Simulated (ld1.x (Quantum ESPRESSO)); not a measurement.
**Pseudopotential generation for vanadium: PAW, PBE**

Task: generate the file, and judge it by its errors in other configurations, its logarithmic derivatives, its ghosts and its cutoff.

Program: ld1.x (Quantum ESPRESSO) 7.5. Reference atom: PBE, scalar-relativistic, spherical and spin-unpolarised. All values are calculated.

### Step 1. Starting point

Typed settings, in words:

```json
{"element": "vanadium (V, Z = 23)", "type": "PAW", "frozen core": "[Ne]", "valence charge": "13", "reference configuration": "3s2 3p6 3d3 4s2 4p0", "partial waves": "3s (bound): rcut 1.25, rcutus 1.50 bohr; 4s (bound): rcut 1.25, rcutus 1.50 bohr; 3p (bound): rcut 1.55, rcutus 1.85 bohr; 4p (bound, empty): rcut 1.55, rcutus 1.85 bohr; 3d (bound): rcut 1.10, rcutus 1.35 bohr; 3d channel at 0.8 Ry: rcut 1.10, rcutus 1.35 bohr", "local potential": "all-electron potential smoothed inside 1.35 bohr (lloc = -1)", "core correction": "Bessel-smoothed model core inside 1.40 bohr", "augmentation charge": "BESSEL, radius 0.95 bohr"}
```

The outer shells as boxes (Hund's rule for the drawing; the calculation is spin-unpolarised):

```
[Ne] core
3s [↑↓]
3p [↑↓][↑↓][↑↓]
3d [↑ ][↑ ][↑ ][  ][  ]
4s [↑↓]
4p [  ][  ][  ]
```

The nodes and maxima of the atom's own shells, from an earlier all-electron run, set the scale for the radii.

All-electron outer shells of the reference configuration (PBE, scalar-relativistic, ld1.x):

```
shell  level (eV)  outermost node (bohr)  outermost maximum (bohr)
   2s     -602.64                   0.09                      0.26
   2p     -503.16                      –                      0.21
   3s      -70.24                   0.38                      0.82
   3p      -44.04                   0.35                      0.84
   3d       -5.16                      –                      0.90
   4s       -4.70                   1.17                      2.76
   4p       -1.44                   1.30                      3.63
```

### Step 2. Generating the potential

Contents of V.in:

```
 &input
   title='V', zed=23., rel=1, dft='PBE', iswitch=3,
   config='[Ar] 3d3 4s2 4p0',
   nld=3, rlderiv=2.00, eminld=-7.0, emaxld=5.0, deld=0.02
 /
 &inputp
   pseudotype=3, lpaw=.true., tm=.true., lloc=-1, rcloc=1.35,
   nlcc=.true., new_core_ps=.true., rcore=1.40,
   which_augfun='BESSEL', rmatch_augfun=0.95,
   file_pseudopw='V.UPF', file_wfcaegen='ae.wfc', file_wfcncgen='nc.wfc', file_beta='beta', file_chi='chi', file_wfcusgen='us.wfc'
 /
6
3S  1  0   2.00   0.00  1.25  1.50  0.0
4S  2  0   2.00   0.00  1.25  1.50  0.0
3P  2  1   6.00   0.00  1.55  1.85  0.0
4P  3  1   0.00   0.00  1.55  1.85  0.0
3D  3  2   3.00   0.00  1.10  1.35  0.0
3D  3  2   0.00   0.80  1.10  1.35  0.0
 &test
   configts(1)='3s2 3p6 3d3 4s2 4p0'
 /
```

Launch:

```bash
$ ld1.x < V.in > V.out
```

Output in V.out (without the banner and most projector matrices):

```text
     Program LD1 v.7.5
     --------------------------- All-electron run ----------------------------

     V
     scalar relativistic calculation

     atomic number is 23.00
     dft =PBE   lsd =0 sic =0 latt =0  beta=0.20 tr2=1.0E-14
     Exchange-correlation= PBE
                           (   1   4   3   4   0   0   0)
     mesh =1181 r(mesh) = 100.93793 a.u. xmin = -7.00 dx = 0.01250
     1 Ry =  13.60569312 eV, c = 137.03599908

     n l     nl                  e(Ry)          e(Ha)          e(eV)
     1 0     1S 1( 2.00)      -394.2962      -197.1481     -5364.6728
     2 0     2S 1( 2.00)       -44.2933       -22.1466      -602.6404
     2 1     2P 1( 6.00)       -36.9815       -18.4907      -503.1587
     3 0     3S 1( 2.00)        -5.1622        -2.5811       -70.2352
     3 1     3P 1( 6.00)        -3.2370        -1.6185       -44.0412
     3 2     3D 1( 3.00)        -0.3796        -0.1898        -5.1645
     4 0     4S 1( 2.00)        -0.3456        -0.1728        -4.7020
     4 1     4P 1( 0.00)        -0.1061        -0.0531        -1.4439

     final scf error:  5.2E-15 reached in  29 iterations

     Etot =   -1898.012815 Ry,    -949.006408 Ha,  -25823.779905 eV

     Ekin =    1915.596250 Ry,     957.798125 Ha,   26063.014723 eV
     Encl =   -4517.437358 Ry,   -2258.718679 Ha,  -61462.866401 eV
     Eh   =     794.052679 Ry,     397.026339 Ha,   10803.637071 eV
     Exc  =     -90.224385 Ry,     -45.112193 Ha,   -1227.565299 eV

     normalization and overlap integrals

     s(1S/1S) =  1.000000  <r> =   0.0664  <r2> =    0.0059  r(max) =   0.0435
     s(2S/2S) =  1.000000  <r> =   0.3082  <r2> =    0.1123  r(max) =   0.2565
     s(2P/2P) =  1.000000  <r> =   0.2741  <r2> =    0.0926  r(max) =   0.2074
     s(3S/3S) =  1.000000  <r> =   0.9484  <r2> =    1.0380  r(max) =   0.8204
     s(3P/3P) =  1.000000  <r> =   1.0166  <r2> =    1.2187  r(max) =   0.8411
     s(3D/3D) =  1.000000  <r> =   1.4490  <r2> =    2.8547  r(max) =   0.8954
     s(4S/4S) =  1.000000  <r> =   3.3503  <r2> =   12.9900  r(max) =   2.7580
     s(4P/4P) =  1.000000  <r> =   4.7239  <r2> =   26.4989  r(max) =   3.6310

     ------------------------ End of All-electron run ------------------------

     --------------------- Generating PAW atomic setup --------------------

      Generating local potential from pseudized AE potential:
      Matching radius rcloc =   1.3500

      Local pseudo, rcloc= 1.336 Estimated cut-off energy=    13.87 Ry

      Computing core charge for nlcc:

       r > 1.40 : true rho core
      Core charge pseudized with two Bessel functions
      Integrated core pseudo-charge :   0.01
      Wfc-us  3S rcutus= 1.514  Estimated cut-off energy=    23.42 Ry
      Wfc-us  4S rcutus= 1.514  Estimated cut-off energy=    47.42 Ry
      Wfc-us  3P rcutus= 1.849  Estimated cut-off energy=    25.04 Ry
      Wfc-us  4P rcutus= 1.849  Estimated cut-off energy=    47.43 Ry
      Wfc-us  3D rcutus= 1.336  Estimated cut-off energy=    63.66 Ry
      Wfc-us  3D rcutus= 1.336  Estimated cut-off energy=    69.65 Ry

     Required augmentation: BESSEL   radius:    0.950000
     Suggested rho cutoff for augmentation: 109.29 Ry

     Estimated PAW energy = -213.416550 Ryd

     The PAW screened D coefficients
     5.89984     2.68607     0.00000     0.00000     0.00000     0.00000
     2.68607     0.98184     0.00000     0.00000     0.00000     0.00000
     0.00000     0.00000    -1.64902     0.45668     0.00000     0.00000
     0.00000     0.00000     0.45668     0.06082     0.00000     0.00000
     0.00000     0.00000     0.00000     0.00000    -1.14877    -0.78557
     0.00000     0.00000     0.00000     0.00000    -0.78557    -0.52274

     The PAW descreened D coefficients (US)
     1.22386    -0.36326     0.00000     0.00000     0.00000     0.00000
    -0.36326    -0.49488     0.00000     0.00000     0.00000     0.00000
     0.00000     0.00000     6.94259    -1.29676     0.00000     0.00000
     0.00000     0.00000    -1.29676    -1.85256     0.00000     0.00000
     0.00000     0.00000     0.00000     0.00000     1.88439     1.58397
     0.00000     0.00000     0.00000     0.00000     1.58397     1.32224

     ------------------- End of pseudopotential generation -------------------

     [... the all-electron block is printed once more ...]


     Computing logarithmic derivative in   2.00526
     Computing logarithmic derivative in   2.00526
     Computing the partial wave expansion
     R is outside the sphere for l=    0 j= 0.00
     R is outside the sphere for l=    0 j= 0.00
     R is outside the sphere for l=    1 j= 0.00
     R is outside the sphere for l=    1 j= 0.00
     R is outside the sphere for l=    2 j= 0.00
     R is outside the sphere for l=    2 j= 0.00

     ---------------------- Testing the pseudopotential ----------------------

     V
     scalar relativistic calculation

     atomic number is 23.00   valence charge is 13.00
     dft = SLA  PW   PBX  PBC   lsd =0 sic =0 latt =0  beta=0.20 tr2=1.0E-14
     mesh =1181 r(mesh) = 100.93793 xmin = -7.00 dx = 0.01250

     n l     nl             e AE (Ry)        e PS (Ry)    De AE-PS (Ry)
     1 0     3S   1( 2.00)       -5.16220       -5.16214       -0.00005
     2 1     3P   1( 6.00)       -3.23697       -3.23693       -0.00004
     3 2     3D   1( 3.00)       -0.37958       -0.37956       -0.00003
     2 0     4S   1( 2.00)       -0.34559       -0.34558       -0.00000
     3 1     4P   1( 0.00)       -0.10613       -0.10612       -0.00000

     eps = 2.9E-15  iter = 20

     Etot =   -1898.012815 Ry,    -949.006408 Ha,  -25823.779905 eV
     Etotps =  -213.416537 Ry,    -106.708269 Ha,   -2903.679913 eV

     Ekin =     166.298894 Ry,      83.149447 Ha,    2262.611716 eV
     Encl =    -405.947880 Ry,    -202.973940 Ha,   -5523.202276 eV
     Ehrt =     116.457041 Ry,      58.228521 Ha,    1584.478763 eV
     Ecxc =     -90.224592 Ry,     -45.112296 Ha,   -1227.568116 eV
     (Ecc =      -0.002169 Ry,      -0.001084 Ha,      -0.029506 eV)

     ---------------------- End of pseudopotential test ----------------------
```

It took 2.7 s on 1 thread of Neoverse-V1, shared host. (Generation and the later configuration tests together.)

All-electron and pseudo partial waves u(r) = r·R(r), from the program's wave files:

```csv
r (bohr),4s AE,4s PS,3s AE,3s PS
0.093,0.0148,-0.1372,-0.0525,0.2607
0.185,0.1533,-0.2608,-0.5793,0.5059
0.278,0.1174,-0.3628,-0.4685,0.7292
0.370,-0.0012,-0.4333,-0.0470,0.9160
0.463,-0.1243,-0.4697,0.4105,1.0631
0.555,-0.2123,-0.4712,0.7687,1.1632
0.648,-0.2573,-0.4411,1.0034,1.2175
0.740,-0.2617,-0.3863,1.1196,1.2271
0.833,-0.2341,-0.3130,1.1462,1.1971
0.925,-0.1844,-0.2304,1.1103,1.1354
1.018,-0.1201,-0.1433,1.0352,1.0491
1.110,-0.0490,-0.0586,0.9403,0.9489
1.203,0.0254,0.0228,0.8362,0.8413
1.295,0.0980,0.0979,0.7333,0.7357
1.388,0.1682,0.1684,0.6345,0.6351
1.480,0.2330,0.2330,0.5448,0.5448
1.573,0.2928,0.2928,0.4635,0.4635
1.665,0.3461,0.3461,0.3926,0.3926
1.758,0.3940,0.3940,0.3303,0.3303
1.850,0.4354,0.4354,0.2772,0.2772
1.943,0.4716,0.4716,0.2314,0.2314
2.035,0.5020,0.5020,0.1930,0.1930
2.128,0.5279,0.5279,0.1603,0.1603
2.220,0.5489,0.5489,0.1331,0.1331
2.313,0.5660,0.5660,0.1101,0.1101
2.405,0.5790,0.5790,0.0911,0.0911
```

### Step 3. Configuration tests

Contents of V.test.in:

```
 &input
   title='V', zed=23., rel=1, dft='PBE', iswitch=2,
   config='[Ar] 3d3 4s2 4p0'
 /
 &test
   file_pseudo='V.UPF', nconf=8,
   configts(1)='3s2 3p6 3d3 4s2 4p0',
   configts(2)='3s2 3p6 3d3 4s1 4p0',
   configts(3)='3s2 3p6 3d3 4s0 4p0',
   configts(4)='3s2 3p6 3d2 4s0 4p0',
   configts(5)='3s2 3p6 3d3.5 4s1.5 4p0',
   configts(6)='3s2 3p6 3d4 4s0 4p0',
   configts(7)='3s2 3p6 3d2 4s2 4p0',
   configts(8)='3s2 3p6 3d3 4s0 4p2'
 /
```

Launch:

```bash
$ ld1.x < V.test.in > V.test.out
```

V.test.out, the pseudopotential blocks, each with the warnings that came before it:

```text
     ---------------------- Testing the pseudopotential ----------------------

     V
     scalar relativistic calculation

     atomic number is 23.00   valence charge is 13.00
     dft =SLA  PW   PBX  PBC   lsd =0 sic =0 latt =0  beta=0.20 tr2=1.0E-14
     mesh =1181 r(mesh) = 100.93793 xmin = -7.00 dx = 0.01250

     n l     nl             e AE (Ry)        e PS (Ry)    De AE-PS (Ry)
     1 0     3S   1( 2.00)       -5.16220       -5.16214       -0.00005
     2 1     3P   1( 6.00)       -3.23697       -3.23693       -0.00004
     3 2     3D   1( 3.00)       -0.37958       -0.37956       -0.00003
     2 0     4S   1( 2.00)       -0.34559       -0.34558       -0.00000
     3 1     4P   1( 0.00)       -0.10613       -0.10612       -0.00000

     eps = 7.8E-15  iter = 16

     Etot =   -1898.012815 Ry,    -949.006408 Ha,  -25823.779905 eV
     Etotps =  -213.416538 Ry,    -106.708269 Ha,   -2903.679917 eV

     Ekin =     166.298851 Ry,      83.149426 Ha,    2262.611135 eV
     Encl =    -405.947838 Ry,    -202.973919 Ha,   -5523.201709 eV
     Ehrt =     116.457040 Ry,      58.228520 Ha,    1584.478750 eV
     Ecxc =     -90.224591 Ry,     -45.112295 Ha,   -1227.568093 eV
     (Ecc =      -0.002169 Ry,      -0.001084 Ha,      -0.029506 eV)

     ---------------------- End of pseudopotential test ----------------------

     ---------------------- Testing the pseudopotential ----------------------

     V
     scalar relativistic calculation

     atomic number is 23.00   valence charge is 13.00
     dft =SLA  PW   PBX  PBC   lsd =0 sic =0 latt =0  beta=0.20 tr2=1.0E-14
     mesh =1181 r(mesh) = 100.93793 xmin = -7.00 dx = 0.01250

     n l     nl             e AE (Ry)        e PS (Ry)    De AE-PS (Ry)
     1 0     3S   1( 2.00)       -5.72074       -5.71263       -0.00811  !
     2 1     3P   1( 6.00)       -3.79624       -3.79391       -0.00233
     3 2     3D   1( 3.00)       -0.92848       -0.92471       -0.00377
     2 0     4S   1( 1.00)       -0.80115       -0.80138        0.00023
     3 1     4P   1( 0.00)       -0.50232       -0.50171       -0.00062

     eps = 8.2E-15  iter = 29

     Etot =   -1897.444328 Ry,    -948.722164 Ha,  -25816.045246 eV
     Etotps =  -212.847865 Ry,    -106.423933 Ha,   -2895.942736 eV
     dEtot_ae =       0.568487 Ry
     dEtot_ps =       0.568672 Ry,   Delta E=      -0.000185 Ry

     Ekin =     166.908703 Ry,      83.454352 Ha,    2270.908597 eV
     Encl =    -399.416001 Ry,    -199.708001 Ha,   -5434.331538 eV
     Ehrt =     109.598950 Ry,      54.799475 Ha,    1491.169677 eV
     Ecxc =     -89.939517 Ry,     -44.969759 Ha,   -1223.689471 eV
     (Ecc =      -0.002169 Ry,      -0.001084 Ha,      -0.029506 eV)

     ---------------------- End of pseudopotential test ----------------------

     Warning: convergence not achieved
     ---------------------- Testing the pseudopotential ----------------------

     V
     scalar relativistic calculation

     atomic number is 23.00   valence charge is 13.00
     dft =SLA  PW   PBX  PBC   lsd =0 sic =0 latt =0  beta=0.20 tr2=1.0E-14
     mesh =1181 r(mesh) = 100.93793 xmin = -7.00 dx = 0.01250

     n l     nl             e AE (Ry)        e PS (Ry)    De AE-PS (Ry)
     1 0     3S   1( 2.00)       -6.37798       -6.36480       -0.01318  !
     2 1     3P   1( 6.00)       -4.45281       -4.44825       -0.00456
     3 2     3D   1( 3.00)       -1.56677       -1.55996       -0.00681  !
     2 0     4S   1( 0.00)       -1.30829       -1.30821       -0.00008
     3 1     4P   1( 0.00)       -0.95286       -0.95534        0.00248

     eps = 5.1E-07  iter =201

     Etot =   -1896.393595 Ry,    -948.196797 Ha,  -25801.749288 eV
     Etotps =  -211.797175 Ry,    -105.898587 Ha,   -2881.647367 eV
     dEtot_ae =       1.619221 Ry
     dEtot_ps =       1.619363 Ry,   Delta E=      -0.000142 Ry

     Ekin =     166.426759 Ry,      83.213379 Ha,    2264.351408 eV
     Encl =    -390.727911 Ry,    -195.363956 Ha,   -5316.124058 eV
     Ehrt =     102.117421 Ry,      51.058710 Ha,    1389.378290 eV
     Ecxc =     -89.613443 Ry,     -44.806722 Ha,   -1219.253008 eV
     (Ecc =      -0.002169 Ry,      -0.001084 Ha,      -0.029506 eV)

     ---------------------- End of pseudopotential test ----------------------

     ---------------------- Testing the pseudopotential ----------------------

     V
     scalar relativistic calculation

     atomic number is 23.00   valence charge is 13.00
     dft =SLA  PW   PBX  PBC   lsd =0 sic =0 latt =0  beta=0.20 tr2=1.0E-14
     mesh =1181 r(mesh) = 100.93793 xmin = -7.00 dx = 0.01250

     n l     nl             e AE (Ry)        e PS (Ry)    De AE-PS (Ry)
     1 0     3S   1( 2.00)       -7.62866       -7.72849        0.09982  !
     2 1     3P   1( 6.00)       -5.68090       -5.72774        0.04684  !
     3 2     3D   1( 2.00)       -2.71620       -2.78584        0.06964  !
     2 0     4S   1( 0.00)       -2.04038       -2.04820        0.00782  !
     3 1     4P   1( 0.00)       -1.60409       -1.67554        0.07144  !

     eps = 6.4E-15  iter = 25

     Etot =   -1894.269646 Ry,    -947.134823 Ha,  -25772.851498 eV
     Etotps =  -209.645216 Ry,    -104.822608 Ha,   -2852.368475 eV
     dEtot_ae =       3.743169 Ry
     dEtot_ps =       3.771321 Ry,   Delta E=      -0.028153 Ry

     Ekin =     153.986625 Ry,      76.993312 Ha,    2095.094761 eV
     Encl =    -363.873037 Ry,    -181.936518 Ha,   -4950.744873 eV
     Ehrt =      88.324730 Ry,      44.162365 Ha,    1201.719170 eV
     Ecxc =     -88.083534 Ry,     -44.041767 Ha,   -1198.437533 eV
     (Ecc =      -0.002169 Ry,      -0.001084 Ha,      -0.029506 eV)

     ---------------------- End of pseudopotential test ----------------------
```

5 tests gave no usable energy difference (3s2 3p6 3d3 4s0 4p0; 3s2 3p6 3d3.5 4s1.5 4p0; 3s2 3p6 3d4 4s0 4p0; 3s2 3p6 3d2 4s2 4p0; others); the test run stopped with "negative rho".

The tests as a table, with energies relative to 3s2 3p6 3d3 4s2 4p0.

```tsv
valence configuration	charge	ΔE all-electron (eV)	error AE − PS (meV)
3s2 3p6 3d3 4s1 4p0	+1	7.735	-2.5
3s2 3p6 3d2 4s0 4p0	+3	50.928	-383
```

### Step 4. Does it scatter like the atom?

Taken from the files of the generation run. The phase is arctan(r·u′/u) with u = r·R, unwrapped, with energies in Ry. A pole is an energy at which the radial function vanishes at the test radius. The pseudo phase is shifted by a multiple of π to meet the all-electron one at the reference energy. Levels narrower than the energy grid can be missing from the poles. Left out: p, where the overlap operator is not positive , so their phases aren't trusted. The last column is the largest difference on the grid between −1 and +1 Ry.

| channel | radius (bohr) | reference (Ry) | poles AE | poles PS | window around the reference with phases within 0.05 rad (Ry) | largest difference near zero (rad) |
| --- | --- | --- | --- | --- | --- | --- |
| s | 2.00 | -0.35 | -4.98 | -4.98 | the whole range | 0.001 |
| d | 2.00 | -0.38 | 0.29 | 0.29 | the whole range | 0.000 |

Phases (rad) along the scan:

```csv
E (Ry),s AE,s PS,d AE,d PS
-7.00,1.332,1.332,1.382,1.382
-6.48,1.303,1.303,1.374,1.374
-5.96,1.241,1.241,1.366,1.366
-5.44,0.797,0.797,1.356,1.356
-4.92,-1.608,-1.608,1.344,1.344
-4.40,-1.733,-1.733,1.330,1.330
-3.88,-1.781,-1.781,1.313,1.313
-3.36,-1.816,-1.816,1.291,1.291
-2.84,-1.850,-1.850,1.262,1.262
-2.32,-1.889,-1.888,1.219,1.219
-1.80,-1.936,-1.936,1.149,1.149
-1.28,-2.001,-2.001,0.997,0.997
-0.76,-2.095,-2.095,0.414,0.414
-0.24,-2.246,-2.246,-1.163,-1.163
0.28,-2.515,-2.515,-1.568,-1.568
0.80,-3.005,-3.005,-1.712,-1.712
1.32,-3.630,-3.629,-1.809,-1.809
1.84,-4.062,-4.060,-1.905,-1.905
2.36,-4.295,-4.294,-2.032,-2.031
2.88,-4.429,-4.428,-2.240,-2.237
3.40,-4.514,-4.513,-2.652,-2.641
3.92,-4.573,-4.572,-3.376,-3.350
4.44,-4.617,-4.616,-3.974,-3.951
4.96,-4.652,-4.650,-4.269,-4.252
```

### Step 5. Plane-wave convergence, by spherical Bessel functions

A separate test, outside the generator: the pseudo-atom's Hamiltonian at the reference potential is diagonalised in spherical Bessel functions j_l(qr) that vanish at 20 bohr, with q² up to the cutoff.

No cutoffs are read. The overlap operator is not positive in p (lowest eigenvalue -5.012), so the test is not defined there. The ghost test is not conclusive.

### Step 6. What came out

```
                                                quantity                                                 value
                                                 cutoffs                                        not determined
                                            bound ghosts                                        not determined
                            largest test error (AE − PS)  -383 meV, for 3s2 3p6 3d2 4s0 4p0 (5 tests unsolved)
largest phase difference near zero energy, channels read                                             0.001 rad
         lowest eigenvalue of the overlap (Bessel basis)                                            -5.012 (p)
```

What this shows: The overlap operator is not positive definite in p, so a plane-wave run would break down once the basis is large enough. By total energies transferability is poor: the largest error is 383 meV on 50.9 eV, for 3s2 3p6 3d2 4s0 4p0. That test lies far up in energy; among those under 40 eV, nearer to bonding, the largest error is 2.5 meV. The test run broke off, so later configurations gave nothing; the verdict rests on few tests. No cutoffs are read. Ghosts could not be judged. Near zero energy the phases of the channels with partial waves that could be evaluated agree within 0.001 rad. These are tests on the free atom; a crystal test is still owed.
